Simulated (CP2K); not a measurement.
# HfHCl3O (SMILES [OH][Hf]([Cl])([Cl])[Cl]) at GFN2-xTB, part 2 of 2

CP2K 2026.2. Earlier steps stand in the parts before.

## Step 3: The doublet anion at the same level

Contents of molecule.xyz:

```xyz
6

O     -0.545910     0.556920     1.356550
Hf     0.142870     0.178140    -0.299320
Cl     1.813260    -1.272870     0.081650
Cl    -1.438070    -1.039000    -1.327910
Cl     0.887130     1.677130    -1.797910
H     -0.859280    -0.100320     1.986930
```

Contents of molecule.inp:

```
&global
  project molecule
  run_type ENERGY_FORCE
  print_level MEDIUM
&end global

&force_eval
  method QUICKSTEP
  &dft
    charge -1
    multiplicity 2
    uks T
    # Quickstep
    &qs
      method XTB
      eps_default 1.0E-10
      &xtb
        gfn_type TBLITE
        &tblite
          method GFN2
        &end tblite
        check_atomic_charges F
      &end xtb
    &end qs
    # cluster boundary conditions
    &poisson
      periodic NONE
      poisson_solver ANALYTIC
    &end poisson
    # self-consistent field
    &scf
      scf_guess ATOMIC
      eps_scf 1.0E-07
      max_scf 150
      added_mos 4
      &diagonalization
        algorithm STANDARD
      &end diagonalization
      &mixing
        method DIRECT_P_MIXING
        alpha 0.4
      &end mixing
      &smear ON
        method FERMI_DIRAC
        electronic_temperature [K] 300
      &end smear
    &end scf
    # extra output
    &print
      &moments
        periodic F
        reference COM
        max_moment 1
      &end moments
      &mo ON
        energies T
        occupation_numbers T
        ndigits 6
        &each
          qs_scf 0
        &end each
        add_last NUMERIC
      &end mo
      &hirshfeld OFF
      &end hirshfeld
    &end print
  &end dft
  &subsys
    # box in angstrom
    &cell
      abc [angstrom] 19.3 18.9 19.8
      periodic NONE
    &end cell
    &topology
      coord_file_name molecule.xyz
      coord_file_format XYZ
      &center_coordinates
      &end center_coordinates
    &end topology
  &end subsys
  &print
    &forces ON
    &end forces
  &end print
&end force_eval
```

Started as:

```bash
$ OMP_NUM_THREADS=1 cp2k.psmp -i molecule.inp > molecule.out 2>&1
```

What it wrote:

```text
CP2K| version string:                                       CP2K version 2026.2
 CP2K| Input file name                                              molecule.inp

 GLOBAL| Basis set file name                                           BASIS_SET
 GLOBAL| Potential file name                                           POTENTIAL
 GLOBAL| Coordinate file name                                       molecule.xyz
 GLOBAL| Method name                                                        CP2K
 GLOBAL| Project name                                                   molecule
 GLOBAL| Run type                                                   ENERGY_FORCE
 GLOBAL| FFT library                                                       FFTW3
 GLOBAL| Diagonalization library                                       ScaLAPACK
 GLOBAL| Global print level                                               MEDIUM
 GLOBAL| Total number of message passing processes                             1
 GLOBAL| Number of threads for this process                                    1
 GLOBAL| CPU model name                          Intel(R) Xeon(R) Platinum 8488C

 CELL| Volume [angstrom^3]:                                          7222.446000
 CELL| Vector a [angstrom]:      19.300     0.000     0.000   |a| =    19.300000
 CELL| Vector b [angstrom]:       0.000    18.900     0.000   |b| =    18.900000
 CELL| Vector c [angstrom]:       0.000     0.000    19.800   |c| =    19.800000
 CELL| Angle (b,c), alpha [degree]:                                    90.000000
 CELL| Angle (a,c), beta  [degree]:                                    90.000000
 CELL| Angle (a,b), gamma [degree]:                                    90.000000
 CELL| Numerically orthorhombic:                                             YES
 CELL| Periodicity                                                          NONE

 GENERATE|  Preliminary Number of Bonds generated:                             0
 GENERATE|  Achieved consistency in connectivity generation.

                  #####   #####        #     #   #     #       #
                 #     # #     #      #    ##### #     #   # #####  ####
                 #     # #           #       #   ###   #       #   #    #
                 #     #  #####     #        #   #  #  #   #   #   ######
                 #   # #       #   #         #   #   # #   #   #   #
                 #    #  #     #  #          #   #  #  # # #   #    #   #
                  #### #  #####  #           #   ###   ##  #   #     ###

                                   GFN2-xTB
                                 Version 0.0

 xTB| Parameter file                                             xTB1_parameters
 xTB| Basis expansion STO-NG                                                   6
 xTB| Basis expansion STO-NG for Hydrogen                                      4
 xTB| Repulsive pair potential accuracy                               0.1000E-09
 xTB| Repulsive enhancement factor                                      0.000000
 xTB| Halogen interaction potential                                            T
 xTB| Halogen interaction potential cutoff radius                         20.000
 xTB| Nonbonded interactions                                                   F
 xTB| vdW potential type:                                              DFTD3(BJ)
 xTB| D3 Dispersion: Parameter                                         dftd3.dat
 xTB| Huckel constants ks kp kd                        1.850     2.250     2.000
 xTB| Huckel constants ksp k2sh                                  2.080     2.850
 xTB| Mataga-Nishimoto exponent                                            2.000
 xTB| Repulsion potential exponent                                         1.500
 xTB| Coordination number scaling kcn(s) kcn(p) kc     0.006    -0.003    -0.005
 xTB| Electronegativity scaling                                           -0.007
 xTB| Halogen potential scaling kxr kx2                          1.300     0.440
 xTB| SCC mixer:                                                       AUTO
 xTB| tblite accuracy:                                                 1.000E+00
 xTB| tblite SCC mixer damping:                                            0.400
 xTB| tblite SCC mixer iterations:                                           250
 xTB| tblite SCC mixer memory:                                               250
 xTB| tblite SCC mixer solver:                                         GVD
 xTB| tblite SCC mixer omega0:                                         1.000E-02
 xTB| tblite SCC mixer min weight:                                     1.000E+00
 xTB| tblite SCC mixer max weight:                                     1.000E+05
 xTB| tblite SCC mixer weight factor:                                  1.000E-02

 ATOMIC KIND INFORMATION

  1. Atomic kind: O                                     Number of atoms:       1

     Orbital Basis Set                                                 O _STO-4G

       Number of orbital shell sets:                                           2
       Number of orbital shells:                                               2
       Number of primitive Cartesian functions:                                8
       Number of Cartesian basis functions:                                    4
       Number of spherical basis functions:                                    4
       Norm type:                                                              3

     AE Potential information for                                         Oxygen
       Gaussian exponent of the core charge distribution:               3.753049
       Electronic configuration (s p d ...):                       2   4   0   0

[... 125 lines left out ...]
  Step     Update method      Time    Convergence         Total energy    Change
[... 35 lines left out ...]
  *** SCF run converged in    33 steps ***

  Core Hamiltonian energy:                                    -20.31434809839715
  Repulsive potential energy:                                   0.04628362477837
  Electrostatic energy:                                         0.14896976155298
  Self-consistent dispersion energy:                           -0.00532581702846
  Non-self consistent dispersion energy:                        0.00000640301651
  Correction for halogen bonding:                               0.00000000000000
  Electronic entropic energy:                                  -0.00020210133518
  Fermi energy:                                                -0.17756501100678

  Total energy:                                               -20.13169844835116
  Total energy (extrapolated to T->0):                        -20.13159739768356

 MULLIKEN POPULATION ANALYSIS

 # Atom  Element  Kind  Atomic population (alpha,beta)   Net charge  Spin moment
      1   O          1           3.274713     3.304764    -0.579477    -0.030051
      2   Hf         2           2.313700     1.233882     0.452418     1.079819
      3   Cl         3           3.676215     3.694745    -0.370960    -0.018531
      4   Cl         3           3.675775     3.694267    -0.370042    -0.018493
      5   Cl         3           3.697904     3.719185    -0.417089    -0.021282
      6   H          4           0.358545     0.356305     0.285150     0.002240
 # Total charge and spin        16.996851    16.003149    -1.000000

 TB_DIPOLE| Dipole type                                             non-periodic
 TB_DIPOLE| Ref. Point [Bohr]      18.26106649      17.58926671      17.66799184
 TB_DIPOLE| Moment [a.u.]          -0.32809644      -0.10133006       0.75599560
 TB_DIPOLE| Moment [Debye]         -0.83393788      -0.25755531       1.92154896
 TB_DIPOLE| Derivative [a.u.]       0.00000000       0.00000000       0.00000000

 MO| ALPHA EIGENVALUES AND OCCUPATION NUMBERS
 MO|
 MO|  Index      Eigenvalue [a.u.]        Eigenvalue [eV]             Occupation
 MO|      1              -0.934495             -25.428899               1.000000
 MO|      2              -0.934329             -25.424375               1.000000
 MO|      3              -0.923990             -25.143037               1.000000
[... 37 lines of this table left out ...]
 MO|     41               0.934509              25.429288               0.000000
 MO| Sum:                                                              16.996851
 MO| E(Fermi):           -0.177565 a.u.         -4.831790 eV

 MO| BETA EIGENVALUES AND OCCUPATION NUMBERS
 MO|
 MO|  Index      Eigenvalue [a.u.]        Eigenvalue [eV]             Occupation
 MO|      1              -0.932539             -25.375671               1.000000
 MO|      2              -0.932376             -25.371231               1.000000
 MO|      3              -0.922524             -25.103159               1.000000
[... 16 lines of this table left out ...]
 MO|     20              -0.145423              -3.957150               0.000000
 MO| Sum:                                                              16.003149
 MO| E(Fermi):           -0.177565 a.u.         -4.831790 eV

 ENERGY| Total FORCE_EVAL ( QS ) energy [hartree]            -20.131698448351155

 FORCES| Atomic forces [hartree/bohr]
 FORCES|   Atom     x               y               z               |f|
 FORCES|      1 -3.44924299E-03  3.12887021E-03  8.40854913E-03   9.61201355E-03
 FORCES|      2 -1.07857592E-03  2.39033212E-03  2.93714172E-03   3.93748842E-03
 FORCES|      3  5.51524607E-03 -3.78823039E-03  1.39048192E-03   6.83389118E-03
 FORCES|      4 -5.26673796E-03 -3.09783401E-03 -3.21597482E-03   6.90489669E-03
 FORCES|      5  1.72322898E-03  2.24904114E-03 -3.48575002E-03   4.49201039E-03
 FORCES|      6  2.55608181E-03 -8.82179063E-04 -6.03444792E-03   6.61259071E-03
 FORCES| Sum     1.08420217E-17 -5.99563801E-17 -7.89299182E-17
 FORCES| Total atomic force                                       9.97108266E-17

 MEMORY| Estimated peak process memory [MiB]                                 189

 -------------------------------------------------------------------------------
 ----                             MULTIGRID INFO                            ----
 -------------------------------------------------------------------------------
 total grid count     :          1406              cutoff [a.u.]            1.00

 -------------------------------------------------------------------------------
 -                                                                             -
 -                                T I M I N G                                  -
 -                                                                             -
 -------------------------------------------------------------------------------
 SUBROUTINE                       CALLS  ASD         SELF TIME        TOTAL TIME
                                MAXIMUM       AVERAGE  MAXIMUM  AVERAGE  MAXIMUM
 CP2K                                 1  1.0    0.006    0.006    0.238    0.238
 qs_forces                            1  2.0    0.000    0.000    0.220    0.220
 qs_energies                          1  3.0    0.000    0.000    0.212    0.212
 scf_env_do_scf                       1  4.0    0.000    0.000    0.201    0.201
 scf_env_do_scf_inner_loop           33  5.0    0.015    0.015    0.201    0.201
 qs_scf_new_mos                      33  6.0    0.001    0.001    0.156    0.156
 cp_dbcsr_plus_fm_fm_t               70  7.9    0.001    0.001    0.071    0.071
 calculate_dm_sparse                 68  7.0    0.001    0.001    0.070    0.070
 dbcsr_multiply_generic              70  8.9    0.003    0.003    0.051    0.051
 eigensolver                         67  7.0    0.003    0.003    0.040    0.040
 copy_dbcsr_to_fm                   132  7.5    0.002    0.002    0.034    0.034
 dbcsr_complete_redistribute        271  9.2    0.013    0.013    0.032    0.032
 cp_fm_syevd                         67  8.0    0.000    0.000    0.031    0.031
 make_m2s                           140  9.9    0.002    0.002    0.029    0.029
 qs_diis_b_step                      32  7.0    0.001    0.001    0.026    0.026
 -------------------------------------------------------------------------------

 -------------------------------------------------------------------------------
```

It took 1.3 s on 1 thread of Intel Xeon Platinum 8488C (Sapphire Rapids), shared host; peak memory 0.19 GiB.

## Step 4: Outcome

What follows sums up all 2 parts.

At GFN2-xTB:

| quantity | value |
| --- | --- |
| singlet HfHCl3O: total energy | -19.81816 Eh |
| singlet HfHCl3O: dipole moment (from atomic charges alone) | 1.88 D |
| singlet HfHCl3O: HOMO energy | -12.43 eV |
| singlet HfHCl3O: LUMO energy | -10.51 eV |
| singlet HfHCl3O: HOMO–LUMO gap | 1.92 eV |
| singlet HfHCl3O: largest force on an atom | 0.660 eV/Å |
| doublet anion: total energy | -20.13170 Eh |
| doublet anion: HOMO energy (highest over α and β) | -4.93 eV |
| doublet anion: LUMO energy (lowest over α and β) | -4.73 eV |
| doublet anion: largest force on an atom | 0.494 eV/Å |
| vertical electron affinity (to the doublet anion) | 8.532 eV |

**Reading.** At fixed nuclei the extra electron is bound by 8.53 eV (197 kcal/mol). The largest force (singlet HfHCl3O) is 0.66 eV/Å: the shape isn't a stationary point for this species at this level. A minimal valence basis can't be trusted even for the sign of an electron affinity. xTB total energies overstate such differences by several eV unless an empirical shift is taken off; none is applied here. The dipole (singlet HfHCl3O) comes from point charges on the atoms alone, without atomic dipoles, so it is partial.
